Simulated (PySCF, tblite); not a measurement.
# C₆H₁₁BF₂Se: geometry, infrared bands and NMR shifts

What infrared bands and NMR shifts should C₆H₁₁BF₂Se (`CCC[C@@H]1[C@@H]([SeH])[C@@H]1B(F)F`) show?

Programs: tblite 0.8.0 and PySCF 2.14.0, with density-fitted response routines of our own. Each step states its level of theory. These are calculated values for one molecule in the gas phase, unless marked as measured. Atoms count from 0, in the outputs and in this text.

## 1. The molecule as given

21 atoms, charge 0, multiplicity 1; geometry from: force field or distance geometry start.

Bonds of the start (Å): C0–C1 1.54, C1–C2 1.52, C2–C3 1.56, C3–C4 1.52, C4–Se5 1.96, C4–C6 1.53, C6–B7 1.60, B7–F8 1.45, B7–F9 1.45, C6–C3 1.53, C0–H10 1.12, C0–H11 1.11, C0–H12 1.10, C1–H13 1.11, C1–H14 1.10, C2–H15 1.10, C2–H16 1.12, C3–H17 1.10, C4–H18 1.11, Se5–H19 1.55, C6–H20 1.11.

## 2. Geometry optimisation with GFN2-xTB

What the job is given:

```
{"job": {"kind": "relax", "xc": "GFN2-xTB", "basis": "xTB"}, "charge": 0, "multiplicity": 1}
C      2.482200    -0.928400     1.458200
C      1.738900    -0.021000     0.456500
C      0.409300    -0.635000     0.055400
C     -0.304600     0.295400    -0.970900
C     -1.305000     1.265800    -0.352900
Se    -1.338500     2.990100    -1.274700
C     -1.804900     0.105600    -1.216100
B     -2.618000    -0.989500    -0.379200
F     -2.245400    -2.390300    -0.465000
F     -3.852800    -0.622200     0.290200
H      1.862900    -1.059300     2.377900
H      2.668700    -1.922700     1.006400
H      3.438300    -0.460500     1.747600
H      1.579300     0.967400     0.933500
H      2.381800     0.122800    -0.429400
H      0.571500    -1.614800    -0.420700
H     -0.215400    -0.793800     0.966000
H      0.263000     0.641500    -1.847600
H     -1.452700     1.209200     0.746400
H     -0.098100     3.449600    -0.467100
H     -2.169300     0.407100    -2.215000
```

On the command line:

```bash
> OMP_NUM_THREADS=1 python probes_run.py task.json out
```

One launch serves the whole session: the jobs run in the order shown.

Log:

```text
step      E/eV     max force
  0    -880.71363    3.750
  1    -881.26265    2.598
  2    -881.48620    4.046
  3    -881.65596    0.570
  4    -881.68751    0.316
  5    -881.70890    0.273
  6    -881.71469    0.231
  7    -881.72684    0.201
  8    -881.73158    0.201
  9    -881.73658    0.137
 10    -881.73925    0.127
 11    -881.74095    0.078
 12    -881.74185    0.078
 13    -881.74255    0.055
 14    -881.74312    0.056
 15    -881.74366    0.068
 16    -881.74414    0.081
 17    -881.74453    0.064
 18    -881.74480    0.034
 19    -881.74502    0.044
 20    -881.74525    0.063
 21    -881.74554    0.064
 22    -881.74586    0.051
 23    -881.74619    0.051
 24    -881.74656    0.058
 25    -881.74696    0.076
 26    -881.74730    0.064
 27    -881.74753    0.033
 28    -881.74768    0.030
 29    -881.74782    0.041
 30    -881.74794    0.038
 31    -881.74802    0.022
 32    -881.74808    0.016
 33    -881.74812    0.019
 34    -881.74818    0.021
 35    -881.74824    0.021
 36    -881.74829    0.017
 37    -881.74833    0.014
 38    -881.74837    0.018
 39    -881.74841    0.017
 40    -881.74847    0.021
 41    -881.74855    0.027
 42    -881.74865    0.033
 43    -881.74876    0.032
 44    -881.74887    0.025
 45    -881.74897    0.025
 46    -881.74908    0.025
 47    -881.74921    0.030
 48    -881.74938    0.033
 49    -881.74956    0.034
 50    -881.74979    0.034
 51    -881.75008    0.049
 52    -881.75040    0.050
 53    -881.75071    0.041
 54    -881.75104    0.041
 55    -881.75153    0.064
 56    -881.75238    0.093
 57    -881.75379    0.131
 58    -881.75392    0.247
 59    -881.74057    0.895
 60    -881.75811    0.092
 61    -881.75971    0.094
 62    -881.76595    0.377
 63    -881.76938    0.333
 64    -881.77203    0.380
 65    -881.77477    0.482
 66    -881.77961    0.106
 67    -881.78289    0.103
 68    -881.78490    0.784
 69    -881.79324    0.117
 70    -881.79681    0.134
 71    -881.80060    0.468
 72    -881.80396    0.144
 73    -881.80630    0.123
 74    -881.81488    0.277
 75    -881.81789    0.188
 76    -881.82164    0.228
 77    -881.82573    0.173
 78    -881.82851    0.183
 79    -881.83095    0.157
 80    -881.83279    0.169
 81    -881.83565    0.135
 82    -881.83881    0.158
 83    -881.84148    0.152
 84    -881.84496    0.122
 85    -881.84848    0.111
 86    -881.85221    0.109
 87    -881.85507    0.181
 88    -881.85516    0.333
 89    -881.85954    0.136
 90    -881.86194    0.144
 91    -881.86615    0.144
 92    -881.86865    0.101
 93    -881.87113    0.102
 94    -881.87211    0.230
 95    -881.87343    0.070
 96    -881.87451    0.072
 97    -881.87782    0.088
 98    -881.87910    0.106
 99    -881.88091    0.096
100    -881.88216    0.095
101    -881.88337    0.089
102    -881.88399    0.075
103    -881.88478    0.094
104    -881.88555    0.097
105    -881.88728    0.084
106    -881.88786    0.098
107    -881.88880    0.086
108    -881.88947    0.056
109    -881.89013    0.043
110    -881.89057    0.049
111    -881.89085    0.053
112    -881.89103    0.043
113    -881.89117    0.023
114    -881.89126    0.027
115    -881.89133    0.025
116    -881.89142    0.037
117    -881.89153    0.040
118    -881.89167    0.045
119    -881.89184    0.042
120    -881.89203    0.037
121    -881.89224    0.031
122    -881.89245    0.030
123    -881.89267    0.031
124    -881.89288    0.032
125    -881.89306    0.035
126    -881.89322    0.029
127    -881.89334    0.022
128    -881.89344    0.018
129    -881.89355    0.021
130    -881.89366    0.024
131    -881.89376    0.020
132    -881.89384    0.017
133    -881.89390    0.015
134    -881.89394    0.017
135    -881.89398    0.014
136    -881.89402    0.012
137    -881.89408    0.015
138    -881.89414    0.016
139    -881.89420    0.017
140    -881.89423    0.012
141    -881.89426    0.009
```

Relaxation path: (not every step is listed)

```csv
step,energy from step 0 (eV),largest force (eV/Å)
0,0.0000,3.7502
1,-0.5490,2.5985
2,-0.7726,4.0463
3,-0.9423,0.5696
4,-0.9739,0.3160
5,-0.9953,0.2726
6,-1.0011,0.2308
7,-1.0132,0.2005
8,-1.0180,0.2007
20,-1.0316,0.0634
32,-1.0344,0.0157
44,-1.0352,0.0251
56,-1.0388,0.0928
68,-1.0713,0.7840
80,-1.1192,0.1687
92,-1.1550,0.1009
104,-1.1719,0.0967
116,-1.1778,0.0368
128,-1.1798,0.0184
136,-1.1804,0.0116
137,-1.1805,0.0154
138,-1.1805,0.0164
139,-1.1806,0.0172
140,-1.1806,0.0116
141,-1.1806,0.0094
```

Close pairs (by a distance rule), those that changed most:

```csv
bond,before (Å),after (Å),change (Å)
B7–F8,1.452,1.319,-0.133
B7–F9,1.452,1.321,-0.130
Se5–H19,1.550,1.450,-0.099
C6–B7,1.600,1.549,-0.051
C2–C3,1.558,1.509,-0.050
C3–C4,1.525,1.483,-0.042
C0–H10,1.116,1.087,-0.029
C4–H18,1.111,1.083,-0.027
```

The end geometry stands in the next job.

## 3. Vibrational analysis with GFN2-xTB

What the job is given:

```
{"job": {"kind": "ir", "xc": "GFN2-xTB", "basis": "xTB"}, "charge": 0, "multiplicity": 1}
C      2.499753    -0.852686     1.507447
C      1.694210     0.033102     0.566064
C      0.437769    -0.673761     0.051800
C     -0.314187     0.215084    -0.907735
C     -1.253768     1.240182    -0.393069
Se    -1.342935     3.001852    -1.211827
C     -1.805159     0.057379    -1.173630
B     -2.706795    -0.984904    -0.466710
F     -3.645445    -1.654855    -1.106408
F     -2.633986    -1.267004     0.822118
H      1.899608    -1.141058     2.367193
H      2.824373    -1.756962     0.997665
H      3.380958    -0.325726     1.865639
H      1.400217     0.946220     1.088504
H      2.316896     0.323217    -0.283363
H      0.721187    -1.597329    -0.459085
H     -0.200779    -0.939482     0.894527
H      0.263833     0.487384    -1.785093
H     -1.468543     1.258799     0.668599
H      0.009736     3.373222    -0.842689
H     -2.085864     0.274269    -2.200419
```

Log:

```text
mode    cm-1     km/mol
  1      42.6      0.07
  2      59.6      1.78
  3      69.8      0.55
  4      75.0      0.10
  5      83.6      0.70
  6      98.9     16.92
  7     138.4      1.75
  8     210.1      2.14
  9     222.0      0.71
 10     232.5      0.14
 11     269.3      1.42
 12     322.9      1.93
 13     404.3     16.81
 14     413.8      0.47
 15     488.5     20.40
 16     582.6     44.54
 17     656.6     40.64
 18     703.0     12.52
 19     764.9      0.86
 20     785.4      7.53
 21     874.7      8.30
 22     906.0      3.34
 23     937.8     13.09
 24     966.6     28.51
 25     989.0      5.74
 26    1007.6     15.52
 27    1067.2      8.57
 28    1086.5      5.88
 29    1101.4      9.17
 30    1123.8      3.76
 31    1126.6     10.55
 32    1195.9     33.88
 33    1215.5     93.01
 34    1226.4    165.67
 35    1241.2     16.14
 36    1274.5    165.76
 37    1283.0    156.10
 38    1287.2     27.64
 39    1332.5    277.79
 40    1361.1     22.68
 41    1417.1      3.53
 42    1422.3     81.16
 43    1483.1      1.22
 44    1496.4      0.98
 45    1502.2      3.70
 46    1504.5      2.02
 47    2019.5    398.19
 48    2963.7      6.15
 49    2973.1     50.26
 50    2983.0     41.49
 51    3009.8      4.83
 52    3019.4      9.26
 53    3021.1      3.21
 54    3031.2     37.93
 55    3035.9     49.90
 56    3038.3     51.30
 57    3042.7     29.03
```

The strongest bands and the atoms that carry them (share of the mass-weighted mode):

```csv
cm⁻¹,km/mol,atoms
1216,93.0,"H20 33 %, B7 21 %"
1226,165.7,"H17 27 %, B7 23 %"
1274,165.8,"B7 31 %, H14 21 %, H15 12 %, H13 12 %"
1283,156.1,"B7 34 %, H13 14 %, H14 13 %"
1332,277.8,"B7 22 %, H17 20 %, C6 18 %, H20 12 %"
1422,81.2,"C3 42 %, C6 19 %, C4 16 %"
2020,398.2,H19 99 %
3038,51.3,"H12 50 %, H10 38 %"
```

## 4. NMR shieldings: PBE0/pcSseg-1

Same as in step 3 but for these lines:

```diff
@@ -1,2 +1,2 @@
-{"job": {"kind": "ir", "xc": "GFN2-xTB", "basis": "xTB"}, "charge": 0, "multiplicity": 1}
+{"job": {"kind": "nmr", "xc": "PBE0", "basis": "pcSseg-1"}, "charge": 0, "multiplicity": 1}
 C      2.499753    -0.852686     1.507447
```

With the program's defaults for keys left out, this is: GIAO PBE0/pcSseg-1 NMR shielding, non-relativistic, gas phase.

Log:

```text
coarse grid: 81384 points
cycle   1  E = -2860.2702878563  dE =  2.289e-01  |g| = 9.318e-01  |ddm| = 4.165e+00
cycle   2  E = -2860.2320124104  dE =  3.828e-02  |g| = 9.575e-01  |ddm| = 9.435e-01
cycle   3  E = -2860.3616250257  dE = -1.296e-01  |g| = 1.684e-01  |ddm| = 5.900e-01
cycle   4  E = -2860.3653158646  dE = -3.691e-03  |g| = 4.445e-02  |ddm| = 1.062e-01
cycle   5  E = -2860.3656421369  dE = -3.263e-04  |g| = 9.683e-03  |ddm| = 3.955e-02
cycle   6  E = -2860.3656655296  dE = -2.339e-05  |g| = 1.588e-03  |ddm| = 1.146e-02
cycle   7  E = -2860.3656659944  dE = -4.648e-07  |g| = 8.173e-04  |ddm| = 2.331e-03
final grid: 173832 points
cycle   8  E = -2860.3656772585  dE =  4.329e-08  |g| = 1.174e-03  |ddm| = 3.345e-03
cycle   9  E = -2860.3656768166  dE =  4.419e-07  |g| = 1.763e-03  |ddm| = 2.829e-03
cycle  10  E = -2860.3656776033  dE = -7.867e-07  |g| = 1.101e-04  |ddm| = 1.741e-03
cycle  11  E = -2860.3656776061  dE = -2.790e-09  |g| = 1.089e-05  |ddm| = 1.021e-04
cycle  12  E = -2860.3656776061  dE = -2.728e-11  |g| = 5.346e-06  |ddm| = 1.574e-05
converged SCF energy = -2860.3656776061

GIAO shielding tensors (ppm)
atom      isotropic    diamagn.    paramagn.     s11        s22        s33       span
  0 C      170.087     244.983     -74.896    158.705    163.119    188.436     29.731
  1 C      158.898     248.215     -89.318    145.808    157.750    173.135     27.327
  2 C      149.706     249.414     -99.707    132.291    146.334    170.494     38.204
  3 C      148.972     248.654     -99.683    116.961    141.475    188.480     71.519
  4 C      161.450     250.864     -89.414    131.697    149.970    202.683     70.986
  5 Se    1677.735    2997.085   -1319.351   1157.097   1556.974   2319.133   1162.036
  6 C      173.588     260.258     -86.670    136.707    165.697    218.360     81.653
  7 B       72.016     193.256    -121.240     40.345     80.216     95.486     55.141
  8 F      233.795     464.770    -230.975     49.761    294.509    357.115    307.354
  9 F      250.842     472.077    -221.235     84.648    292.118    375.760    291.112
 10 H       30.788      29.227       1.560     26.218     29.422     36.723     10.505
 11 H       30.767      28.666       2.100     26.293     28.819     37.188     10.894
 12 H       30.402      27.116       3.286     25.492     27.577     38.137     12.645
 13 H       30.281      33.133      -2.852     24.413     32.296     34.134      9.720
 14 H       30.234      32.303      -2.069     25.088     31.149     34.464      9.376
 15 H       30.022      33.237      -3.216     24.530     30.002     35.533     11.002
 16 H       30.677      34.306      -3.629     24.287     33.245     34.499     10.211
 17 H       30.264      33.389      -3.125     24.000     30.190     36.603     12.603
 18 H       29.525      32.605      -3.080     21.598     29.521     37.457     15.859
 19 H       28.825      30.161      -1.337     18.739     27.194     40.541     21.802
 20 H       31.164      32.601      -1.437     23.548     30.115     39.830     16.282
```

Wall time 2 min (1 thread of Arm Neoverse N1, shared host); peak memory 1.2 GiB.

The references, computed at this level on geometries of the same kind, shield at (ppm): ¹H TMS 31.72, ¹³C TMS 186.9, ¹⁹F CFCl3 170.9, ¹¹B BF3·OEt2 100.1, ⁷⁷Se Me2Se 1758. Their shielding less the atom's gives the shift. The references are single molecules in the gas phase, so shifts against H2O, NH3, PH3, H3PO4 or CFCl3 are not on the usual liquid scales and can be off by tens of ppm. Atoms listed in one row are averaged.

```csv
atoms,environment,σ (ppm),δ (ppm)
C3,three-membered-ring carbon,149.0,38.0
C2,sp3 CH2,149.7,37.2
C1,sp3 CH2,158.9,28.0
C4,three-membered-ring carbon,161.4,25.5
C0,methyl carbon,170.1,16.8
C6,three-membered-ring carbon,173.6,13.3
H19,hydrogen on a selenium bonded to C,28.82,2.89
H18,hydrogen on a three-membered-ring carbon,29.53,2.19
H15,hydrogen on an sp3 CH2,30.02,1.70
H14,hydrogen on an sp3 CH2,30.23,1.48
H17,hydrogen on a three-membered-ring carbon,30.26,1.45
H13,hydrogen on an sp3 CH2,30.28,1.44
"H10, H11, H12",hydrogen on a methyl carbon,30.65,1.06
H16,hydrogen on an sp3 CH2,30.68,1.04
H20,hydrogen on a three-membered-ring carbon,31.16,0.55
Se5,"selenium bonded to C, H",1678,81
B7,"boron bonded to C, 2 F",72.0,28.1
"F8, F9",fluorine bonded to B,242.3,-71.4
```

The run also stored atomic charges by several schemes (e):

```csv
atoms,Mulliken,IAO,Hirshfeld,ESP fit
C0,-0.25,-0.42,-0.12,-0.57
C1,-0.29,-0.24,-0.06,0.22
C2,-0.17,-0.26,-0.07,0.33
C3,-0.17,-0.10,-0.03,-0.61
C4,-0.29,-0.24,-0.06,-0.18
Se5,-0.06,0.02,0.00,-0.19
C6,-0.35,-0.33,-0.13,0.10
B7,0.79,0.72,0.31,0.60
"F8, F9",-0.29,-0.32,-0.14,-0.28
```

Mayer bond orders: C0–C1 1.07, C1–C2 1.03, C2–C3 1.03, C3–C4 0.87, C4–Se5 1.04, C4–C6 0.86, C6–B7 0.96, B7–F8 1.13, B7–F9 1.09, C6–C3 0.92.

Ring of atoms C3, C4, C6: NICS(0) -44.8, NICS(1) -8.3, NICS(1)zz -22.3 ppm (means of both faces).

In rings of three or four atoms NICS is ruled by the nearby σ bonds, so it says little on aromaticity.

## 5. Outcome

| quantity | value |
| --- | --- |
| strongest single infrared mode (GFN2-xTB) | 2020 cm⁻¹, 398 km/mol |
| zero-point energy (GFN2-xTB) | 100.3 kcal/mol |
| ¹³C shifts against TMS (PBE0/pcSseg-1) | 38.0, 37.2, 28.0, 25.5, 16.8, 13.3 ppm |
| ¹H shifts against TMS (PBE0/pcSseg-1, means over atoms taken as alike) | 2.89, 2.19, 1.70, 1.48, 1.45, 1.44, 1.06, 1.04, 0.55 ppm |
| ⁷⁷Se shifts against Me2Se (PBE0/pcSseg-1) | 81 ppm |
| ¹¹B shifts against BF3·OEt2 (PBE0/pcSseg-1) | 28.1 ppm |
| ¹⁹F shifts against CFCl3 (PBE0/pcSseg-1, means over atoms taken as alike) | -71.4 ppm |

In words: Over 141 steps the energy fell by 1.181 eV; of the close pairs, B7–F8 changed most, 1.452 to 1.319 Å. All 57 modes are real, so the xTB geometry is a minimum. The strongest single mode, at 2020 cm⁻¹, moves mainly H19. Unscaled tight-binding wavenumbers are off by several per cent, some by more. Its intensities can rank the bands wrongly. At PBE0/pcSseg-1: The widest tensor belongs to Se5: span 1162 ppm, with a paramagnetic part of -1319 ppm. Spin-orbit coupling is left out, which matters for shieldings and couplings at and beside the heavy atoms.
